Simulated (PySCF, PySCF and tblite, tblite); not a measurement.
**1-phenylimidazole (C9H8N2): a path driven as rotation about a bond, and NMR exchange**

How fast is rotation about a bond in 1-phenylimidazole (C9H8N2) (`c1ccc(-n2ccnc2)cc1`), and when do the exchanging lines merge?

Programs: PySCF 2.14.0 with density-fitted response routines of our own, and tblite 0.8.0. All values are computed, except where a source is named. Atoms count from 0 throughout.

## 1. The starting structure

19 atoms, charge 0, multiplicity 1; geometry from: force field or distance geometry start.

Bonds of the start (Å): C0–C1 1.40, C0–C10 1.40, C0–H11 1.07, C10–H18 1.08, C1–C2 1.38, C1–H12 1.10, C2–C3 1.41, C2–H13 1.08, C3–C9 1.40, C3–N4 1.43, C5–C6 1.37, C5–H14 1.09, C6–H15 1.09, C6–N7 1.36, C8–H16 1.07, C9–C10 1.40, C9–H17 1.09, N4–C5 1.38, N4–C8 1.38, N7–C8 1.32.

## 2. GFN2-xTB relaxation, start minimum

What the job is given:

```
{"job": {"xc": "GFN2-xTB", "basis": "xTB", "kind": "relax"}, "charge": 0, "multiplicity": 1}
C      2.985700     0.135100     0.003100
C      2.225000     0.678300     1.039200
C      0.842900     0.595300     1.031000
C      0.170500    -0.008800    -0.054200
N     -1.253600    -0.095400    -0.061800
C     -2.140400     0.382200     0.875700
C     -3.394500     0.079700     0.417500
N     -3.324800    -0.568300    -0.771200
C     -2.041400    -0.664800    -1.043700
C      0.930000    -0.554500    -1.089700
C      2.327300    -0.476300    -1.067200
H      4.058600     0.194400     0.024900
H      2.729100     1.153900     1.895200
H      0.303500     1.031600     1.864500
H     -1.827500     0.896600     1.780900
H     -4.346400     0.293600     0.908500
H     -1.649000    -1.125400    -1.931300
H      0.482300    -1.047300    -1.952500
H      2.913000    -0.890300    -1.876400
```

Started as:

```console
$ OMP_NUM_THREADS=1 python ens_run.py task.json out
```

This one command runs the whole study; its stages follow in the order run.

Output:

```text
step      E/eV     max force
  0    -794.20333    0.980
  1    -794.24506    0.531
  2    -794.26373    0.281
  3    -794.27920    0.184
  4    -794.28235    0.189
  5    -794.28519    0.141
  6    -794.28785    0.131
  7    -794.29017    0.103
  8    -794.29149    0.118
  9    -794.29228    0.081
 10    -794.29283    0.054
 11    -794.29319    0.038
 12    -794.29335    0.024
 13    -794.29342    0.017
 14    -794.29347    0.016
 15    -794.29351    0.014
 16    -794.29353    0.009
 17    -794.29354    0.005
 18    -794.29354    0.003
 19    -794.29354    0.002
 20    -794.26762    0.909
 21    -794.28880    0.512
 22    -794.29858    0.233
 23    -794.30262    0.123
 24    -794.30413    0.086
 25    -794.30449    0.067
 26    -794.30477    0.057
 27    -794.30511    0.051
 28    -794.30537    0.042
 29    -794.30550    0.026
 30    -794.30559    0.023
 31    -794.30568    0.026
 32    -794.30581    0.028
 33    -794.30597    0.037
 34    -794.30616    0.038
 35    -794.30637    0.038
 36    -794.30664    0.043
 37    -794.30699    0.044
 38    -794.30747    0.052
 39    -794.30813    0.062
 40    -794.30903    0.077
 41    -794.31033    0.110
 42    -794.31211    0.141
 43    -794.31427    0.127
 44    -794.31661    0.108
 45    -794.31898    0.106
 46    -794.32158    0.116
 47    -794.32267    0.310
 48    -794.32589    0.134
 49    -794.32741    0.100
 50    -794.32896    0.064
 51    -794.32938    0.064
 52    -794.33009    0.056
 53    -794.33054    0.052
 54    -794.33102    0.049
 55    -794.33150    0.048
 56    -794.33189    0.051
 57    -794.33218    0.048
 58    -794.33242    0.041
 59    -794.33262    0.035
 60    -794.33277    0.028
 61    -794.33286    0.022
 62    -794.33294    0.022
 63    -794.33300    0.018
 64    -794.33307    0.016
 65    -794.33312    0.016
 66    -794.33319    0.019
 67    -794.33326    0.020
 68    -794.33332    0.024
 69    -794.33337    0.022
 70    -794.33342    0.018
 71    -794.33347    0.019
 72    -794.33351    0.016
 73    -794.33355    0.016
 74    -794.33359    0.015
 75    -794.33364    0.014
 76    -794.33369    0.020
 77    -794.33373    0.016
 78    -794.33376    0.012
 79    -794.33381    0.013
 80    -794.33386    0.012
 81    -794.33390    0.014
 82    -794.33393    0.011
 83    -794.33395    0.011
 84    -794.33397    0.012
 85    -794.33399    0.010
 86    -794.33400    0.007
 87    -794.33401    0.006
 88    -794.33402    0.005
 89    -794.33403    0.004
 90    -794.33403    0.004
 91    -794.33403    0.004
 92    -794.33403    0.003
 93    -794.33404    0.005
 94    -794.33404    0.006
 95    -794.33404    0.004
 96    -794.33405    0.004
 97    -794.33405    0.004
 98    -794.33405    0.005
 99    -794.33405    0.005
100    -794.33406    0.004
101    -794.33406    0.003
102    -794.33406    0.003
103    -794.33406    0.003
```

The energy fell by 0.131 eV, and the atoms moved 0.40 Å (root mean square).

## 3. Relaxed scan, rotation

What the job is given:

```
{"job": {"xc": "GFN2-xTB", "basis": "xTB", "coordinate": [["t", [2, 3, 4, 5], 0.25], ["t", [2, 3, 4, 8], 0.25], ["t", [9, 3, 4, 5], 0.25], ["t", [9, 3, 4, 8], 0.25]], "kind": "drive"}, "charge": 0, "multiplicity": 1}
C      2.943210     0.125716     0.004336
C      2.196004     0.868735     0.902705
C      0.814925     0.806717     0.882267
C      0.170158    -0.011343    -0.040617
N     -1.228111    -0.078021    -0.070197
C     -2.084561     0.031476     0.996102
C     -3.342426    -0.085679     0.485523
N     -3.284783    -0.248291    -0.863940
C     -2.020414    -0.246166    -1.165476
C      0.922193    -0.760824    -0.940565
C      2.302337    -0.685892    -0.916789
H      4.021075     0.178618     0.021974
H      2.689892     1.505773     1.621100
H      0.234430     1.401763     1.570953
H     -1.735812     0.144685     2.001457
H     -4.282840    -0.061901     0.998206
H     -1.632083    -0.330545    -2.160453
H      0.424308    -1.408912    -1.645545
H      2.879334    -1.269744    -1.618095
```

Output:

```text
point  coordinate     E/eV
  0     71.400     -794.31739
  1     86.500     -794.29391
  2    101.900     -794.30421
  3    116.800     -794.32921
  4    131.400     -794.32687
  5    146.200     -794.29238
  6    161.300     -794.25007
  7    176.600     -794.22677
  8    191.800     -794.23553
  9    207.000     -794.27164
 10    221.900     -794.31332
 11    236.600     -794.33199
```

The highest point is number 7, 2.1 kcal/mol above the first.

## 4. Nudged elastic band, leg 1

The job, as its differences from that of step 3:

```diff
@@ -1,2 +1,2 @@
-{"job": {"xc": "GFN2-xTB", "basis": "xTB", "coordinate": [["t", [2, 3, 4, 5], 0.25], ["t", [2, 3, 4, 8], 0.25], ["t", [9, 3, 4, 5], 0.25], ["t", [9, 3, 4, 8], 0.25]], "kind": "drive"}, "charge": 0, "multiplicity": 1}
+{"job": {"xc": "GFN2-xTB", "basis": "xTB", "kind": "neb"}, "charge": 0, "multiplicity": 1}
 C      2.943210     0.125716     0.004336
```

Output:

```text
image   E - E0 / eV
  0       0.0000
  1       0.0163
  2       0.0336
  3       0.0419
  4       0.0313
  5       0.0138
  6      -0.0000
```

The highest point is number 3, 1.0 kcal/mol above the first.

## 5. Saddle search, leg 1

What the job is given:

```
{"job": {"xc": "GFN2-xTB", "basis": "xTB", "kind": "saddle"}, "charge": 0, "multiplicity": 1}
C      2.957626     0.137720     0.003578
C      2.208903     0.691445     1.026656
C      0.828825     0.616943     1.007305
C      0.167475     0.002407    -0.054341
N     -1.231142    -0.082548    -0.074324
C     -2.108711     0.373637     0.881806
C     -3.356686     0.044041     0.451106
N     -3.281017    -0.595809    -0.747674
C     -2.015846    -0.660677    -1.031947
C      0.927962    -0.535125    -1.091863
C      2.308091    -0.476814    -1.052533
H      4.035276     0.185120     0.028294
H      2.700898     1.179752     1.854183
H      0.272905     1.048968     1.823168
H     -1.802088     0.877712     1.772687
H     -4.302247     0.229442     0.919354
H     -1.638351    -1.111364    -1.925718
H      0.449262    -1.013640    -1.930213
H      2.878865    -0.911211    -1.859525
```

Output:

```text
step      E/eV     max force
  0    -794.29220   0.0550
  1    -794.29354   0.0120
  2    -794.29355   0.0000
lowest wavenumbers (cm-1): -71.3 98.4 197.7 246.1 365.4 368.5
```

Point group Cs; 1 imaginary mode, 71i cm⁻¹, carried by C5, C8, N7. Steps downhill from it reached both ends.

## 6. Nudged elastic band, leg 2

What the job is given:

```
{"job": {"xc": "GFN2-xTB", "basis": "xTB", "kind": "neb"}, "charge": 0, "multiplicity": 1}
C      2.940010     0.161302    -0.018039
C      2.215966     0.463648     1.122916
C      0.836792     0.367410     1.120811
C      0.169801    -0.029124    -0.034426
N     -1.226656    -0.130250    -0.043775
C     -2.115770     0.644342     0.657556
C     -3.356311     0.177503     0.342065
N     -3.255111    -0.870361    -0.519629
C     -1.983015    -1.027058    -0.736092
C      0.898167    -0.329457    -1.181791
C      2.277394    -0.236337    -1.167313
H      4.016732     0.235612    -0.011795
H      2.726825     0.771443     2.022983
H      0.276238     0.585706     2.017102
H     -1.801666     1.459501     1.275547
H     -4.312430     0.523714     0.679111
H     -1.561236    -1.791221    -1.357412
H      0.381669    -0.621376    -2.083466
H      2.836173    -0.469496    -2.061250
```

Output:

```text
image   E - E0 / eV
  0       0.0000
  1       0.0182
  2       0.0734
  3       0.1073
  4       0.0859
  5       0.0291
  6       0.0000
```

The highest point is number 3, 2.5 kcal/mol above the first.

## 7. Saddle search, leg 2

What the job is given:

```
{"job": {"xc": "GFN2-xTB", "basis": "xTB", "kind": "saddle"}, "charge": 0, "multiplicity": 1}
C      2.937650     0.176518    -0.036764
C      2.249975     0.085938     1.162554
C      0.871186    -0.015586     1.164652
C      0.178134    -0.027982    -0.039549
N     -1.229238    -0.148420    -0.024047
C     -2.134203     0.869688     0.108452
C     -3.363137     0.276822     0.136021
N     -3.232900    -1.069999     0.028082
C     -1.954154    -1.295419    -0.065835
C      0.864715     0.064041    -1.243639
C      2.244785     0.167056    -1.236304
H      4.014167     0.253528    -0.036081
H      2.786815     0.096323     2.099041
H      0.321011    -0.089685     2.091388
H     -1.825963     1.893403     0.163958
H     -4.327767     0.732484     0.233120
H     -1.498905    -2.260992    -0.160322
H      0.316483     0.056181    -2.174104
H      2.781346     0.236103    -2.170622
```

Output:

```text
step      E/eV     max force
  0    -794.22675   0.0330
  1    -794.22820   0.0537
  2    -794.22836   0.0071
  3    -794.22837   0.0066
  4    -794.22836   0.0045
lowest wavenumbers (cm-1): -63.8 92.7 97.2 278.3 343.2 370.8
```

Point group Cs; 1 imaginary mode, 64i cm⁻¹, carried by C5, C8, N7. Steps downhill from it reached both ends.

## 8. Shieldings, start: PBE0/pcSseg-1 in benzene

What the job is given:

```
{"job": {"kind": "nmr", "xc": "PBE0", "basis": "pcSseg-1", "solvent": "benzene", "pop": false}, "charge": 0, "multiplicity": 1}
C      2.943210     0.125716     0.004336
C      2.196004     0.868735     0.902705
C      0.814925     0.806717     0.882267
C      0.170158    -0.011343    -0.040617
N     -1.228111    -0.078021    -0.070197
C     -2.084561     0.031476     0.996102
C     -3.342426    -0.085679     0.485523
N     -3.284783    -0.248291    -0.863940
C     -2.020414    -0.246166    -1.165476
C      0.922193    -0.760824    -0.940565
C      2.302337    -0.685892    -0.916789
H      4.021075     0.178618     0.021974
H      2.689892     1.505773     1.621100
H      0.234430     1.401763     1.570953
H     -1.735812     0.144685     2.001457
H     -4.282840    -0.061901     0.998206
H     -1.632083    -0.330545    -2.160453
H      0.424308    -1.408912    -1.645545
H      2.879334    -1.269744    -1.618095
```

Output:

```text
coarse grid: 16864 points
cycle   1  E = -456.5565914126  dE =  2.383e+00  |g| = 5.031e-01  |ddm| = 4.383e+00
cycle   2  E = -456.4651036373  dE =  9.149e-02  |g| = 8.257e-01  |ddm| = 1.261e+00
cycle   3  E = -456.6188855235  dE = -1.538e-01  |g| = 1.231e-01  |ddm| = 7.799e-01
cycle   4  E = -456.6222974525  dE = -3.412e-03  |g| = 4.036e-02  |ddm| = 1.474e-01
cycle   5  E = -456.6226761353  dE = -3.787e-04  |g| = 1.231e-02  |ddm| = 5.092e-02
cycle   6  E = -456.6227099373  dE = -3.380e-05  |g| = 3.811e-03  |ddm| = 1.305e-02
cycle   7  E = -456.6227132642  dE = -3.327e-06  |g| = 7.463e-04  |ddm| = 3.526e-03
final grid: 165832 points
cycle   8  E = -456.6841192048  dE = -5.329e-05  |g| = 7.874e-03  |ddm| = 5.735e-02
cycle   9  E = -456.6841198647  dE = -6.599e-07  |g| = 8.004e-03  |ddm| = 1.645e-02
cycle  10  E = -456.6841352905  dE = -1.543e-05  |g| = 9.706e-04  |ddm| = 7.711e-03
cycle  11  E = -456.6841354835  dE = -1.930e-07  |g| = 3.407e-04  |ddm| = 1.017e-03
cycle  12  E = -456.6841355079  dE = -2.441e-08  |g| = 1.266e-04  |ddm| = 3.935e-04
cycle  13  E = -456.6841355112  dE = -3.222e-09  |g| = 3.875e-05  |ddm| = 1.232e-04
cycle  14  E = -456.6841355115  dE = -3.122e-10  |g| = 1.037e-05  |ddm| = 3.894e-05
converged SCF energy = -456.6841355115

GIAO shielding tensors (ppm)
atom      isotropic    diamagn.    paramagn.     s11        s22        s33       span
  0 C       54.199     254.391    -200.192    -55.588     38.493    179.692    235.280
  1 C       50.912     253.269    -202.357    -59.718     34.146    178.309    238.027
  2 C       60.292     253.392    -193.100    -33.183     45.046    169.012    202.195
  3 C       43.672     253.947    -210.275    -56.494     43.776    143.735    200.229
  4 N       51.444     331.195    -279.751    -31.342     33.471    152.205    183.547
  5 C       64.739     251.094    -186.355    -17.555     76.185    135.585    153.140
  6 C       49.986     260.792    -210.805    -30.241     51.115    129.086    159.327
  7 N      -34.102     338.413    -372.515   -240.605   -109.337    247.637    488.242
  8 C       48.317     251.829    -203.512    -25.877     61.814    109.014    134.891
  9 C       60.539     253.335    -192.796    -33.456     45.951    169.123    202.579
 10 C       51.028     253.221    -202.193    -59.371     34.136    178.319    237.690
 11 H       23.982      28.955      -4.973     20.716     24.725     26.505      5.789
 12 H       23.775      29.767      -5.992     20.282     24.280     26.762      6.479
 13 H       23.939      33.099      -9.161     18.870     23.657     29.289     10.419
 14 H       24.264      32.126      -7.862     20.505     24.628     27.659      7.155
 15 H       24.268      31.010      -6.742     21.316     24.819     26.667      5.351
 16 H       23.891      31.441      -7.551     18.835     25.296     27.540      8.705
 17 H       23.901      33.030      -9.129     18.963     23.802     28.937      9.973
 18 H       23.789      29.624      -5.835     20.290     24.302     26.776      6.486
```

Run time: 48 s. Hardware: 1 thread of Arm Neoverse V1, shared host; peak memory 1.2 GiB.

This run: HOMO -6.73 eV, LUMO -0.81 eV; dipole 4.37 D.

## 9. Shieldings, saddle of leg 2: PBE0/pcSseg-1 in benzene

What the job is given:

```
{"job": {"kind": "nmr", "xc": "PBE0", "basis": "pcSseg-1", "solvent": "benzene", "pop": false}, "charge": 0, "multiplicity": 1}
C      2.937322     0.183128    -0.048775
C      2.271583     0.067548     1.160196
C      0.892778    -0.042845     1.186700
C      0.179665    -0.036587    -0.005278
N     -1.228332    -0.154977     0.016557
C     -2.131873     0.870186     0.086226
C     -3.364456     0.284054     0.080674
N     -3.237340    -1.065571     0.009781
C     -1.957021    -1.299094    -0.027158
C      0.845196     0.078160    -1.219069
C      2.224185     0.188088    -1.236041
H      4.013284     0.269185    -0.065727
H      2.826695     0.063118     2.086172
H      0.362302    -0.133857     2.123123
H     -1.819987     1.893528     0.131974
H     -4.329831     0.746683     0.123018
H     -1.504485    -2.268918    -0.085175
H      0.277999     0.080485    -2.138233
H      2.742316     0.277686    -2.178966
```

Output:

```text
coarse grid: 16864 points
cycle   1  E = -456.5578631382  dE =  2.365e+00  |g| = 4.890e-01  |ddm| = 4.382e+00
cycle   2  E = -456.4740849485  dE =  8.378e-02  |g| = 7.967e-01  |ddm| = 1.224e+00
cycle   3  E = -456.6167033124  dE = -1.426e-01  |g| = 1.250e-01  |ddm| = 7.612e-01
cycle   4  E = -456.6202370844  dE = -3.534e-03  |g| = 4.026e-02  |ddm| = 1.561e-01
cycle   5  E = -456.6206104354  dE = -3.734e-04  |g| = 1.281e-02  |ddm| = 5.313e-02
cycle   6  E = -456.6206465550  dE = -3.612e-05  |g| = 3.764e-03  |ddm| = 1.290e-02
cycle   7  E = -456.6206498055  dE = -3.251e-06  |g| = 6.488e-04  |ddm| = 3.443e-03
final grid: 165832 points
cycle   8  E = -456.6826048700  dE = -5.381e-05  |g| = 7.937e-03  |ddm| = 5.113e-02
cycle   9  E = -456.6826055531  dE = -6.831e-07  |g| = 8.089e-03  |ddm| = 1.671e-02
cycle  10  E = -456.6826211359  dE = -1.558e-05  |g| = 1.050e-03  |ddm| = 7.879e-03
cycle  11  E = -456.6826213549  dE = -2.190e-07  |g| = 3.960e-04  |ddm| = 1.148e-03
cycle  12  E = -456.6826213875  dE = -3.258e-08  |g| = 1.479e-04  |ddm| = 4.543e-04
cycle  13  E = -456.6826213919  dE = -4.417e-09  |g| = 3.162e-05  |ddm| = 1.228e-04
cycle  14  E = -456.6826213921  dE = -2.112e-10  |g| = 8.717e-06  |ddm| = 3.719e-05
converged SCF energy = -456.6826213921

GIAO shielding tensors (ppm)
atom      isotropic    diamagn.    paramagn.     s11        s22        s33       span
  0 C       51.066     254.311    -203.244    -60.307     32.182    181.324    241.631
  1 C       52.205     254.684    -202.478    -56.677     34.835    178.458    235.136
  2 C       51.628     248.343    -196.715    -50.255     38.244    166.896    217.150
  3 C       41.813     256.074    -214.261    -60.777     46.398    139.819    200.596
  4 N       56.579     330.391    -273.812    -33.003     50.532    152.207    185.210
  5 C       59.826     251.280    -191.454    -27.688     73.544    133.623    161.312
  6 C       52.701     260.501    -207.800    -23.882     51.152    130.833    154.715
  7 N      -27.728     338.521    -366.249   -229.659   -103.178    249.653    479.312
  8 C       44.829     252.282    -207.453    -32.629     60.289    106.826    139.455
  9 C       51.620     248.343    -196.723    -50.269     38.240    166.889    217.159
 10 C       52.203     254.684    -202.481    -56.678     34.830    178.458    235.137
 11 H       23.755      28.941      -5.187     20.585     24.390     26.290      5.705
 12 H       23.794      29.606      -5.812     20.408     24.354     26.621      6.212
 13 H       23.970      32.293      -8.323     20.415     22.259     29.236      8.821
 14 H       24.603      31.881      -7.279     22.401     23.370     28.037      5.636
 15 H       24.334      31.029      -6.695     21.716     24.713     26.574      4.858
 16 H       24.325      31.256      -6.931     20.740     24.005     28.229      7.489
 17 H       23.970      32.294      -8.324     20.415     22.258     29.238      8.823
 18 H       23.794      29.606      -5.812     20.408     24.353     26.621      6.212
```

Run time: 47 s. Hardware: 1 thread of Arm Neoverse V1, shared host; peak memory 1.1 GiB.

Key values: HOMO -6.71 eV, LUMO -0.69 eV; dipole 4.91 D.

[end of part 1 of 2]
